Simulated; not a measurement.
# RbNb2: one candidate structure

Where does RbNb2 go from the start given, MoSi2 (C11b) type (I4/mmm, No. 139)?

Program: an electronic-structure code. Level of theory: DFT PBE, scalar-relativistic, plane waves, PAW. These are calculated values, not measurements.

## Step 1: The structure to begin with

Symmetry: I4/mmm, No. 139, tetragonal system. The conventional cell has a = 3.853 Å, b = 3.853 Å, c = 9.453 Å, α = 90.00°, β = 90.00°, γ = 90.00°. Rb (site symmetry 4/mmm) is surrounded by 10 Nb at 3.14 to 3.17 Å. Nb (site symmetry 4mm) is surrounded by 5 Nb at 3.12 to 3.16 Å and 5 Rb at 3.14 to 3.17 Å.

Structure file:

```xyz
3
Lattice="-1.9267 1.9267 4.7265 1.9267 -1.9267 4.7265 1.9267 1.9267 -4.7265" Properties=species:S:1:pos:R:3 pbc="T T T"
Rb    0.0000    0.0000    0.0000
Nb    0.0000    0.0000    6.2863
Nb    0.0000    0.0000    3.1668
```

## Step 2: Probe: one point at the start

Input file input.yaml:

```yaml
crystal:
  lattice:
    - [-1.9267354494, 1.9267354494, 4.7265228994]
    - [1.9267354494, -1.9267354494, 4.7265228994]
    - [1.9267354494, 1.9267354494, -4.7265228994]
  atoms:
    - { symbol: Rb, position: [0.0, 0.0, 0.0] }
    - { symbol: Nb, position: [0.665, 0.665, 0.0] }
    - { symbol: Nb, position: [0.335, 0.335, 0.0] }
basis:
  ecutwfc: 420
kpoints:
  mp_grid: { grid: [6, 6, 6] }
hamiltonian:
  xc: pbe
scf:
  occupations: { method: gaussian, width: 0.1 }
  lower_state_search: "off"
output:
  forces: true
  stress: true
  eigenvalues: true
```

Launch:

```sh
dft run input.yaml --threads 1 --pin off --max-ram 2560MiB --backend cpu --events-out ev --progress --plain --runs-dir out
```

Log, shortened:

```text
[...]
SCF converged after 6 iterations
Free energy (F): -12365.980827 eV
[...]
E sigma→0 (E₀):  -12365.972799 eV
Entropy (-TS):   -0.016058 eV (-5.353 meV/atom)
Fermi energy:    12.781951 eV
[...]
--- Forces (eV/Å), atoms counted from 1 ---
  atom   1  Rb     0.00000000     0.00000000     0.00000000
  atom   2  Nb     0.00000000     0.00000000     2.11842179
  atom   3  Nb     0.00000000    -0.00000000    -2.11842179
[...]
--- Stress (GPa, compression-positive) ---
       -2.089629      -0.000000      -0.000000
       -0.000000      -2.089629       0.000000
       -0.000000       0.000000      -2.288901
  P = ⅓ Tr σ = -2.1561 GPa (-21.561 kbar)
--- Band table (eV; the first three rows and the last of 30) ---
  k-point 0: bands = ["-42.0715", "-41.9911", "-18.2689", "-18.1725", "-18.1725", "-17.9840", "-17.9840", "-17.9312", "-14.4565", "1.0361", "1.4592", "1.4592", "8.4885", "11.0312", "12.1811", "12.3135", "12.6007", "12.9818", "13.5098", "13.5098", "13.8990", "13.8990"]
[...]
```

Wall time 1.2 s (1 thread of Intel Xeon 6975P-C (Granite Rapids), shared host); peak memory 0.39 GiB.

From the probe: pressure -2.2 GPa, largest force 2.12 eV/Å, gap on this mesh none (metal). With stress or forces this large, a rough relaxation on a coarse mesh goes ahead of the careful one.

## Step 3: Rough relaxation on the coarse mesh

input.yaml, as its differences from that of step 2:

```diff
@@ -22 +22,6 @@
   eigenvalues: true
+relax:
+  adjacent_minimum: "off"
+  f_tol: 0.04
+  max_steps: 70
+  cell: { stress_tol: 0.4 }
```

Launch:

```sh
dft run input.yaml --threads 1 --pin off --max-ram 2560MiB --backend cpu --events-out ev --progress --plain --runs-dir out
```

Log:

```text
Warning: RAYON_NUM_THREADS=1 ignored (pool sized by the plan → 1); use --threads N
basis.fft_grid_basis auto: the FFT boxes are laid along the combinations [[1, 0, 1], [0, 1, 1], [0, 0, 1]] of the cell's own vectors, 3.853, 3.853 and 5.456 Å long. The dense box has 27×27×40 points. Along the cell's own vectors, as sized, it would have 40×40×40, 2.19 times as many. Of the 16 symmetry operations that the crystal satisfies within crystal.symmetry.tolerance (time reversal apart; of a slab, those that keep its plane) the dense box along the cell's own vectors carries 16, and the one as laid loses 12 of those. basis.fft_grid_basis: typed keeps the cell's own vectors: state it where this run's energies or levels are differenced outside the engine with another run's, or held beside a run that keeps those vectors.
Engine: dft, x86_64-unknown-linux-gnu
Pseudopotentials: kind: paw
Pseudopotential: Rb, paw, valence charge 9, recommended cutoff 420 eV (normal), Rb.paw
Pseudopotential: Nb, paw, valence charge 13, recommended cutoff 420 eV (normal), Nb.paw
Functional definition: PBE
  parameter kappa = 0.804
  parameter beta = 0.06672455060314922
  exchange = pbe_x(kappa = kappa, mu = beta*pi^2/3)
  correlation = pbe_c(beta = beta)
Crystal: 3 atoms, lattice volume = 70.185 Å³
Basis set: ecut = 420 eV, 1371 PW (Γ), FFT grids on a1+a3, a2+a3, a3, exchange–correlation on 54×54×80 points (8 copies of the dense FFT grid, shifted against one another)
Bands: 22, of which v1, the nominal top of the filled ones, is band 18 counted from 1 (17 counted from 0)
Symmetry: 16 space group operations
Space group: I4/mmm (ITA 139), of the structure as read, at distance tolerance 4.1e-5 Å
k-points: 30 of 216
Non-local potential: Rb, projectors of the file, l = 0: 3, l = 1: 2, l = 2: 2
Non-local potential: Nb, projectors of the file, l = 0: 3, l = 1: 2, l = 2: 2, l = 3: 1
PAW form: soft (Blöchl's): semilocal exchange-correlation on the pseudo side does not see the compensation charge
PAW one-centre angular grid: Rb, 110 points (default); XC on 64 Gauss nodes
PAW one-centre angular grid: Nb, 590 points (default); XC on 64 Gauss nodes
Initial density: superposition of atomic densities (neutral atoms: chi_scale 0, normalization atom), corrected by the library's trained network
Initial wavefunctions: pseudopotential atomic-orbital guess
Functional: x = pbe(κ = 0.804, μ = 0.2195149727645171), c = pbe(β = 0.06672455060314922)
SCF iter   1: F=—  HF=-12365.984817 eV  |F-HF|=—  |Δ(HF+E_count)|=         —  Δρ=8.86e-3  dr2=3.44e-2  ethr=1.77e-3  ⟨swp⟩=5.4  Hψ=3158  notcnv=0
preconditioner: auto → Kerker (q_TF=auto, 2.430 Å⁻¹)  [metal: Δε(μ)=0.011 eV  Ē_g=6.092 eV  σ=0.100 eV  W_gap=0.06  n_scr=14 (ndim 8)  ℏωp=18.3 eV  f_vac=0.000  D(μ)=2.90/eV (n_scr^D=32)]
SCF iter   2: F=—  HF=-12365.981484 eV  |F-HF|=—  |Δ(HF+E_count)|=   3.33e-3  Δρ=4.74e-3  dr2=1.01e-2  ethr=9.83e-5  ⟨swp⟩=1.0  Hψ=900  notcnv=0
SCF iter   3: F=—  HF=-12365.980803 eV  |F-HF|=—  |Δ(HF+E_count)|=   6.81e-4  Δρ=6.94e-4  dr2=2.87e-4  ethr=2.89e-5  ⟨swp⟩=2.4  Hψ=839  notcnv=0
SCF iter   4: F=—  HF=-12365.980828 eV  |F-HF|=—  |Δ(HF+E_count)|=   2.53e-5  Δρ=1.26e-4  dr2=8.29e-6  ethr=8.20e-7  ⟨swp⟩=2.2  Hψ=1004  notcnv=0
SCF iter   5: F=—  HF=-12365.980827 eV  |F-HF|=—  |Δ(HF+E_count)|=   3.98e-7  Δρ=3.14e-5  dr2=8.58e-7  ethr=2.37e-8  ⟨swp⟩=2.8  Hψ=1203  notcnv=0
SCF iter   6: F=-12365.980827 eV  HF=-12365.980827 eV  |F-HF|=2.45e-8  |Δ(HF+E_count)|=   8.88e-8  Δρ=9.20e-6  dr2=7.10e-8  ethr=2.86e-10  ⟨swp⟩=6.8  Hψ=3212  notcnv=0
SCF 1 converged in 6 iterations: F = -12365.980827 eV  dr2 = 7.10e-8
relax step   1: F+E_penalty+E_count = -12365.98082737 eV  Δ(F+E_penalty+E_count) = +0.000e0 eV  max|allowed force component| = 2.118e0 eV/Å  Δτ_max = 0.0000 Å  P = -2.156 GPa  Ω = 70.185 Å³  (6 SCF iters, dr2 threshold 1.00e-7 eV, accepted)
Crystal: 3 atoms, lattice volume = 68.875 Å³
Basis set: ecut = 420 eV, 1323 PW (Γ), FFT grids on a1+a3, a2+a3, a3, exchange–correlation on 54×54×80 points (8 copies of the dense FFT grid, shifted against one another)
Initial density: handed on by an earlier stage of this run
Initial wavefunctions: those handed on with the density
iter 1 solved again at ethr=3.30e-4 eV; its pass at ethr=3.10e-3 eV (dr2=1.15e-1 eV) is discarded
SCF iter   1: F=—  HF=-12366.574104 eV  |F-HF|=—  |Δ(HF+E_count)|=         —  Δρ=1.71e-2  dr2=1.16e-1  ethr=3.30e-4  ⟨swp⟩=1.0  Hψ=3692  notcnv=0
preconditioner: auto → Kerker (q_TF=auto, 2.437 Å⁻¹)  [metal: Δε(μ)=0.069 eV  Ē_g=6.255 eV  σ=0.100 eV  W_gap=0.37  n_scr=14 (ndim 8)  ℏωp=18.4 eV  f_vac=0.000  D(μ)=3.30/eV (n_scr^D=32)]
SCF iter   2: F=—  HF=-12366.560521 eV  |F-HF|=—  |Δ(HF+E_count)|=   1.36e-2  Δρ=9.82e-3  dr2=4.44e-2  ethr=3.30e-4  ⟨swp⟩=1.0  Hψ=660  notcnv=0
SCF iter   3: F=—  HF=-12366.556056 eV  |F-HF|=—  |Δ(HF+E_count)|=   4.47e-3  Δρ=1.40e-3  dr2=2.52e-3  ethr=1.27e-4  ⟨swp⟩=2.7  Hψ=1148  notcnv=0
SCF iter   4: F=—  HF=-12366.555805 eV  |F-HF|=—  |Δ(HF+E_count)|=   2.51e-4  Δρ=3.11e-4  dr2=8.04e-5  ethr=7.19e-6  ⟨swp⟩=2.0  Hψ=812  notcnv=0
SCF iter   5: F=—  HF=-12366.555816 eV  |F-HF|=—  |Δ(HF+E_count)|=   1.09e-5  Δρ=8.35e-5  dr2=5.17e-6  ethr=2.30e-7  ⟨swp⟩=2.0  Hψ=906  notcnv=0
SCF iter   6: F=-12366.555817 eV  HF=-12366.555817 eV  |F-HF|=2.94e-8  |Δ(HF+E_count)|=   9.41e-7  Δρ=1.61e-5  dr2=1.57e-7  ethr=8.57e-10  ⟨swp⟩=5.1  Hψ=3284  notcnv=0
SCF 2 converged in 6 iterations: F = -12366.555817 eV  dr2 = 1.57e-7
relax step   2: F+E_penalty+E_count = -12366.55581687 eV  Δ(F+E_penalty+E_count) = -5.750e-1 eV  max|allowed force component| = 6.083e-1 eV/Å  Δτ_max = 0.1936 Å  P = +1.334 GPa  Ω = 68.875 Å³  energy of the carried Pulay correction = +1.119e-4 eV  (6 SCF iters, dr2 threshold 3.00e-7 eV, accepted)
Crystal: 3 atoms, lattice volume = 68.329 Å³
Basis set: ecut = 420 eV, 1349 PW (Γ), FFT grids on a1+a3, a2+a3, a3, exchange–correlation on 54×54×80 points (8 copies of the dense FFT grid, shifted against one another)
iter 1 solved again at ethr=2.29e-4 eV; its pass at ethr=3.10e-3 eV (dr2=8.01e-2 eV) is discarded
SCF iter   1: F=—  HF=-12366.997032 eV  |F-HF|=—  |Δ(HF+E_count)|=         —  Δρ=1.29e-2  dr2=8.03e-2  ethr=2.29e-4  ⟨swp⟩=1.0  Hψ=4193  notcnv=0
preconditioner: auto → Kerker (q_TF=auto, 2.440 Å⁻¹)  [metal: Δε(μ)=0.038 eV  Ē_g=6.436 eV  σ=0.100 eV  W_gap=0.21  n_scr=14 (ndim 8)  ℏωp=18.5 eV  f_vac=0.000  D(μ)=2.72/eV (n_scr^D=24)]
SCF iter   2: F=—  HF=-12366.986830 eV  |F-HF|=—  |Δ(HF+E_count)|=   1.02e-2  Δρ=7.58e-3  dr2=3.20e-2  ethr=2.29e-4  ⟨swp⟩=1.0  Hψ=660  notcnv=0
SCF iter   3: F=—  HF=-12366.982319 eV  |F-HF|=—  |Δ(HF+E_count)|=   4.51e-3  Δρ=1.12e-3  dr2=1.32e-3  ethr=9.14e-5  ⟨swp⟩=2.5  Hψ=1112  notcnv=0
SCF iter   4: F=—  HF=-12366.982259 eV  |F-HF|=—  |Δ(HF+E_count)|=   5.95e-5  Δρ=2.11e-4  dr2=3.13e-5  ethr=3.78e-6  ⟨swp⟩=2.0  Hψ=738  notcnv=0
SCF iter   5: F=—  HF=-12366.982272 eV  |F-HF|=—  |Δ(HF+E_count)|=   1.27e-5  Δρ=5.47e-5  dr2=2.02e-6  ethr=8.94e-8  ⟨swp⟩=2.0  Hψ=908  notcnv=0
SCF iter   6: F=-12366.982273 eV  HF=-12366.982273 eV  |F-HF|=1.76e-8  |Δ(HF+E_count)|=   9.23e-7  Δρ=1.59e-5  dr2=2.34e-7  ethr=8.57e-10  ⟨swp⟩=6.5  Hψ=3037  notcnv=0
SCF 3 converged in 6 iterations: F = -12366.982273 eV  dr2 = 2.34e-7
relax step   3: F+E_penalty+E_count = -12366.98227293 eV  Δ(F+E_penalty+E_count) = -4.265e-1 eV  max|allowed force component| = 2.572e-1 eV/Å  Δτ_max = 0.1279 Å  P = +5.263 GPa  Ω = 68.329 Å³  energy of the carried Pulay correction = +1.592e-4 eV  (6 SCF iters, dr2 threshold 3.00e-7 eV, accepted)
[... from here on, the SCF cycles and remarks between the steps are left out ...]
relax step   4: F+E_penalty+E_count = -12367.33298750 eV  Δ(F+E_penalty+E_count) = -3.507e-1 eV  max|allowed force component| = 1.636e-1 eV/Å  Δτ_max = 0.0255 Å  P = +4.780 GPa  Ω = 69.931 Å³  energy of the carried Pulay correction = +2.155e-5 eV  (6 SCF iters, dr2 threshold 3.00e-7 eV, accepted)
relax step   5: F+E_penalty+E_count = -12367.64731793 eV  Δ(F+E_penalty+E_count) = -3.143e-1 eV  max|allowed force component| = 1.172e-1 eV/Å  Δτ_max = 0.0122 Å  P = +3.690 GPa  Ω = 71.899 Å³  energy of the carried Pulay correction = -1.433e-4 eV  (6 SCF iters, dr2 threshold 3.00e-7 eV, accepted)
relax step   6: F+E_penalty+E_count = -12367.93720034 eV  Δ(F+E_penalty+E_count) = -2.899e-1 eV  max|allowed force component| = 3.186e-2 eV/Å  Δτ_max = 0.0325 Å  P = +3.721 GPa  Ω = 73.631 Å³  energy of the carried Pulay correction = -2.846e-4 eV  (6 SCF iters, dr2 threshold 3.00e-7 eV, accepted)
relax step   7: F+E_penalty+E_count = -12368.20615313 eV  Δ(F+E_penalty+E_count) = -2.690e-1 eV  max|allowed force component| = 1.109e-1 eV/Å  Δτ_max = 0.0189 Å  P = +3.080 GPa  Ω = 75.376 Å³  energy of the carried Pulay correction = -4.235e-4 eV  (6 SCF iters, dr2 threshold 3.00e-7 eV, accepted)
relax step   8: F+E_penalty+E_count = -12368.41448875 eV  Δ(F+E_penalty+E_count) = -2.083e-1 eV  max|allowed force component| = 1.307e-1 eV/Å  Δτ_max = 0.0265 Å  P = +2.694 GPa  Ω = 76.854 Å³  energy of the carried Pulay correction = -5.387e-4 eV  (6 SCF iters, dr2 threshold 3.00e-7 eV, accepted)
relax step   9: F+E_penalty+E_count = -12368.54443717 eV  Δ(F+E_penalty+E_count) = -1.299e-1 eV  max|allowed force component| = 1.598e-1 eV/Å  Δτ_max = 0.0094 Å  P = +1.604 GPa  Ω = 78.432 Å³  energy of the carried Pulay correction = -6.592e-4 eV  (6 SCF iters, dr2 threshold 3.00e-7 eV, accepted)
relax step  10: F+E_penalty+E_count = -12368.57546453 eV  Δ(F+E_penalty+E_count) = -3.103e-2 eV  max|allowed force component| = 1.766e-1 eV/Å  Δτ_max = 0.0057 Å  P = -0.405 GPa  Ω = 80.172 Å³  energy of the carried Pulay correction = -7.890e-4 eV  (6 SCF iters, dr2 threshold 3.00e-7 eV, accepted)
relax step  11: F+E_penalty+E_count = -12368.57805113 eV  Δ(F+E_penalty+E_count) = -2.587e-3 eV  max|allowed force component| = 1.596e-1 eV/Å  Δτ_max = 0.0117 Å  P = +0.020 GPa  Ω = 80.207 Å³  energy of the carried Pulay correction = -7.916e-4 eV  (6 SCF iters, dr2 threshold 3.00e-7 eV, accepted)
relax step  12: F+E_penalty+E_count = -12368.57954253 eV  Δ(F+E_penalty+E_count) = -1.491e-3 eV  max|allowed force component| = 1.351e-2 eV/Å  Δτ_max = 0.0061 Å  P = -0.012 GPa  Ω = 80.025 Å³  energy of the carried Pulay correction = -7.781e-4 eV  (6 SCF iters, dr2 threshold 3.00e-7 eV, accepted)
relax step  13: F+E_penalty+E_count = -12368.74693660 eV  Δ(F+E_penalty+E_count) = -1.674e-1 eV  max|allowed force component| = 3.435e-3 eV/Å  Δτ_max = 0.0000 Å  P = +2.269 GPa  Ω = 80.025 Å³  stress off target by 6.24e0 GPa  SCF on the basis re-selected at this cell (its energy is not comparable with the rows above)  (7 SCF iters)
relax step  14: F+E_penalty+E_count = -12368.83462733 eV  Δ(F+E_penalty+E_count) = -8.769e-2 eV  max|allowed force component| = 3.890e-2 eV/Å  Δτ_max = 0.0079 Å  P = +1.408 GPa  Ω = 82.351 Å³  energy of the carried Pulay correction = -2.410e-4 eV  (6 SCF iters, dr2 threshold 3.00e-7 eV, accepted)
relax step  15: F+E_penalty+E_count = -12368.87903688 eV  Δ(F+E_penalty+E_count) = -4.441e-2 eV  max|allowed force component| = 1.260e-2 eV/Å  Δτ_max = 0.0114 Å  P = +0.584 GPa  Ω = 85.000 Å³  energy of the carried Pulay correction = -5.399e-4 eV  (6 SCF iters, dr2 threshold 3.00e-7 eV, accepted)
relax step  16: F+E_penalty+E_count = -12368.89188584 eV  Δ(F+E_penalty+E_count) = -1.285e-2 eV  max|allowed force component| = 1.343e-2 eV/Å  Δτ_max = 0.0065 Å  P = +0.144 GPa  Ω = 86.920 Å³  energy of the carried Pulay correction = -7.788e-4 eV  (6 SCF iters, dr2 threshold 3.00e-7 eV, accepted)
Basis set: ecut = 420 eV, 1671 PW (Γ), FFT grids on a1+a3, a2+a3, a3, exchange–correlation on 48×48×108 points (8 copies of the dense FFT grid, shifted against one another)
iter 1 solved again at ethr=4.47e-7 eV; its pass at ethr=3.10e-3 eV (dr2=1.56e-4 eV) is discarded
SCF iter   1: F=—  HF=-12368.892713 eV  |F-HF|=—  |Δ(HF+E_count)|=         —  Δρ=1.18e-4  dr2=1.32e-6  ethr=4.47e-7  ⟨swp⟩=3.0  Hψ=4850  notcnv=0
preconditioner: auto → Kerker (q_TF=auto, 2.344 Å⁻¹)  [metal: Δε(μ)=0.001 eV  Ē_g=6.771 eV  σ=0.100 eV  W_gap=0.01  n_scr=20 (ndim 8)  ℏωp=16.4 eV  f_vac=0.000  D(μ)=2.71/eV (n_scr^D=20)]
SCF iter   2: F=—  HF=-12368.892724 eV  |F-HF|=—  |Δ(HF+E_count)|=   1.06e-5  Δρ=6.15e-5  dr2=3.46e-7  ethr=3.77e-9  ⟨swp⟩=2.8  Hψ=1216  notcnv=0
SCF iter   3: F=—  HF=-12368.892730 eV  |F-HF|=—  |Δ(HF+E_count)|=   6.25e-6  Δρ=2.85e-6  dr2=2.33e-9  ethr=9.89e-10  ⟨swp⟩=2.0  Hψ=1184  notcnv=0
iter 4 did not close the SCF: its close was put off for the readings that it lacked (scf_convergence_deferred on its scf_iter line)
SCF iter   4: F=-12368.892730 eV  HF=-12368.892730 eV  |F-HF|=5.46e-11  |Δ(HF+E_count)|=   3.98e-9  Δρ=4.48e-7  dr2=2.02e-10  ethr=6.66e-12  ⟨swp⟩=3.0  Hψ=1186  notcnv=0
iter 5 did not close the SCF: its close was put off for the readings that it lacked (scf_convergence_deferred on its scf_iter line)
SCF iter   5: F=-12368.892730 eV  HF=-12368.892730 eV  |F-HF|=1.09e-11  |Δ(HF+E_count)|=  8.19e-11  Δρ=1.88e-7  dr2=6.56e-11  ethr=1.00e-12  ⟨swp⟩=1.7  Hψ=693  notcnv=0
SCF iter   6: F=-12368.892730 eV  HF=-12368.892730 eV  |F-HF|=9.09e-12  |Δ(HF+E_count)|=  2.55e-11  Δρ=7.58e-8  dr2=1.76e-11  ethr=1.00e-12  ⟨swp⟩=2.0  Hψ=1686  notcnv=0
SCF 17 converged in 6 iterations: F = -12368.892730 eV  dr2 = 1.76e-11
relax step  17: F+E_penalty+E_count = -12368.89273038 eV  Δ(F+E_penalty+E_count) = -8.445e-4 eV  max|allowed force component| = 1.353e-2 eV/Å  Δτ_max = 0.0000 Å  P = +0.145 GPa  Ω = 86.920 Å³  stress off target by 3.06e-1 GPa  SCF on the basis re-selected at this cell (its energy is not comparable with the rows above)  (6 SCF iters)
basis re-selected at this cell: Δ(F+E_penalty+E_count) = -8.445e-4 eV, ΔP = +0.000 GPa vs the last step (what re-selecting the basis moved, of the pressure what is left beyond the Pulay correction that the steps carried, after the strain that the cell walked since its last selection, with what the two solves' SCF thresholds leave and, on support functions, any second-order correction that the steps lacked; it is no measure of the basis error at this ecutwfc). The dense FFT grid was sized anew with the basis: this SCF ran on 24×24×54 points, the steps before it on 24×24×48, so part of this shift can come from that change (see relax.cell in the input reference). This SCF's stress stands 3.06e-1 GPa from its target on what of the cell is left free (relax.cell.stress_tol is 4.00e-1 GPa) and its largest allowed force component is 1.35e-2 eV/Å (relax.f_tol is 4.00e-2 eV/Å): within both
SCF converged after 6 iterations
Free energy (F): -12368.892730 eV
Harris-Foulkes:  -12368.892730 eV  (|F-HF|=9.09e-12)
Internal energy: -12368.879188 eV  (E = F + TS)
E sigma→0 (E₀):  -12368.885959 eV
Entropy (-TS):   -0.013543 eV (-4.514 meV/atom)
Fermi energy:    10.056415 eV
--- Per-component energies (eV) ---
  E_band       = -378.761173
  E_kinetic    = 980.355493
  E_local      = -3291.170633  (includes V_loc(G=0)·N_el)
  E_nonlocal   = 417.613232
  E_hartree    = 1163.867751
  E_xc         = -479.274509
  E_vxc        = -559.658780  (∫ρ·V_xc dr)
  E_paw        = -8765.868500  (= ΣΔE_a)
  E_vpaw       = -253.635828  (= ΣTr[D̂ρ^β])
  E_aug_tail   = 0.000013  (compensation charges beyond the density's cutoff)
  E_ewald      = -2394.402034
  E_smearing   = -0.013543  (= −TS)
  E_closure    = 0.000000  (closes the sum)
  Σ components = -12368.892730   (vs F -12368.892730, Δ=0.00e0)
--- Forces (eV/Å), atoms counted from 1 ---
  atom   1  Rb    -0.00000000     0.00000000     0.00000000
  atom   2  Nb     0.00000000     0.00000000     0.01352972
  atom   3  Nb     0.00000000     0.00000000    -0.01352972
  max |Σ_I F_I| component: 1.73e-18 eV/Å
--- Stress (GPa, compression-positive) ---
        0.063888       0.000000       0.000000
        0.000000       0.063888       0.000000
        0.000000       0.000000       0.306009
  P = ⅓ Tr σ = 0.1446 GPa (1.446 kbar)
--- Band table (eV; the first three rows and the last of 30) ---
  k-point 0: bands = ["-44.5741", "-44.1235", "-20.9326", "-20.9326", "-20.6230", "-20.5038", "-19.7723", "-19.7723", "-18.2512", "-2.2795", "-1.8683", "-1.8683", "5.6547", "6.6245", "8.8201", "8.8420", "9.1365", "10.7731", "11.3331", "11.3331", "11.5263", "11.5263"]
  k-point 1: bands = ["-44.5145", "-44.1762", "-21.0158", "-20.8519", "-20.7308", "-20.2873", "-20.0255", "-19.7532", "-18.1901", "-2.2021", "-2.1844", "-2.1447", "6.5907", "7.4241", "8.4569", "8.4957", "9.5004", "10.3922", "10.5380", "11.3898", "11.6077", "12.0068"]
  k-point 2: bands = ["-44.3932", "-44.2802", "-21.1781", "-21.0450", "-20.6543", "-20.4135", "-19.8863", "-19.7149", "-18.0681", "-2.6948", "-2.6459", "-1.9982", "7.9587", "8.4567", "9.3817", "9.4650", "9.6921", "9.7094", "10.2867", "11.0715", "11.2991", "12.2679"]
  k-point 29: bands = ["-44.5741", "-44.1235", "-20.9326", "-20.9326", "-20.6227", "-20.5045", "-19.7723", "-19.7723", "-18.2505", "-2.2965", "-1.8681", "-1.8681", "6.0721", "6.6203", "7.9397", "9.0627", "9.1368", "10.3091", "11.2640", "11.2640", "11.5455", "11.5455"]
--- Relaxed structure (15 steps of the walk, 15 accepted, 2 SCFs on fresh bases) ---
  F+E_penalty+E_count = -12368.89273038 eV   max|allowed force component| = 1.353e-2 eV/Å   (the final SCF, on the basis selected at the relaxed cell)
  cell:  # Å, volume = 86.9196 Å³
    - [-1.7425824368028717, 1.7425824368028717, 7.15600933132723]
    - [1.7425824368028717, -1.7425824368028717, 7.15600933132723]
    - [1.7425824368028717, 1.7425824368028717, -7.15600933132723]
  atoms:
    - { symbol: Rb, position: [-3.089076170135889e-18, -3.089076170135889e-18, 9.486592203448576e-35] }
    - { symbol: Nb, position: [0.7149314868680443, 0.7149314868680443, -2.4573989548248843e-35] }
    - { symbol: Nb, position: [0.28506851313195586, 0.28506851313195586, -5.050430917481044e-35] }
```

Run time: 22 s. Hardware: 1 thread of Intel Xeon 6975P-C (Granite Rapids), shared host; peak memory 0.42 GiB.

Relaxation path:

```csv
step,E - E(step 1) (eV/cell),largest force component (eV/Å),pressure (GPa),volume (Å³)
1,0.0000,2.1184,-2.16,70.19
2,-0.5750,0.6082,1.33,68.87
3,-1.0014,0.2572,5.26,68.33
4,-1.3522,0.1636,4.78,69.93
5,-1.6665,0.1172,3.69,71.90
6,-1.9564,0.0319,3.72,73.63
7,-2.2253,0.1109,3.08,75.38
8,-2.4337,0.1307,2.69,76.85
9,-2.5636,0.1598,1.60,78.43
10,-2.5946,0.1766,-0.40,80.17
11,-2.5972,0.1596,0.02,80.21
12,-2.5987,0.0135,-0.01,80.02
13,-2.7661,0.0034,2.27,80.02
14,-2.8538,0.0389,1.41,82.35
15,-2.8982,0.0126,0.58,85.00
16,-2.9111,0.0134,0.14,86.92
17,-2.9119,0.0135,0.14,86.92
```

Step 1 is the start. Steps 13, 17 each repeat the geometry before them on a plane-wave basis chosen anew, so the energy can jump there without any move.

Lengths and angles in the start's conventional setting:

|  | before | after | change |
| --- | --- | --- | --- |
| a (Å) | 3.853 | 3.485 | -9.6 % |
| b (Å) | 3.853 | 3.485 | -9.6 % |
| c (Å) | 9.453 | 14.312 | +51.4 % |
| volume (Å³/atom) | 23.40 | 28.97 | +23.8 % |
| shortest distance (Å) | 3.120 | 2.661 | -14.7 % |
| space group (0.01 Å) | I4/mmm | I4/mmm | same |

The run keeps the 16 symmetry operations of the start, so it could not have lowered the symmetry.

(Part 1 of 3 ends here.)
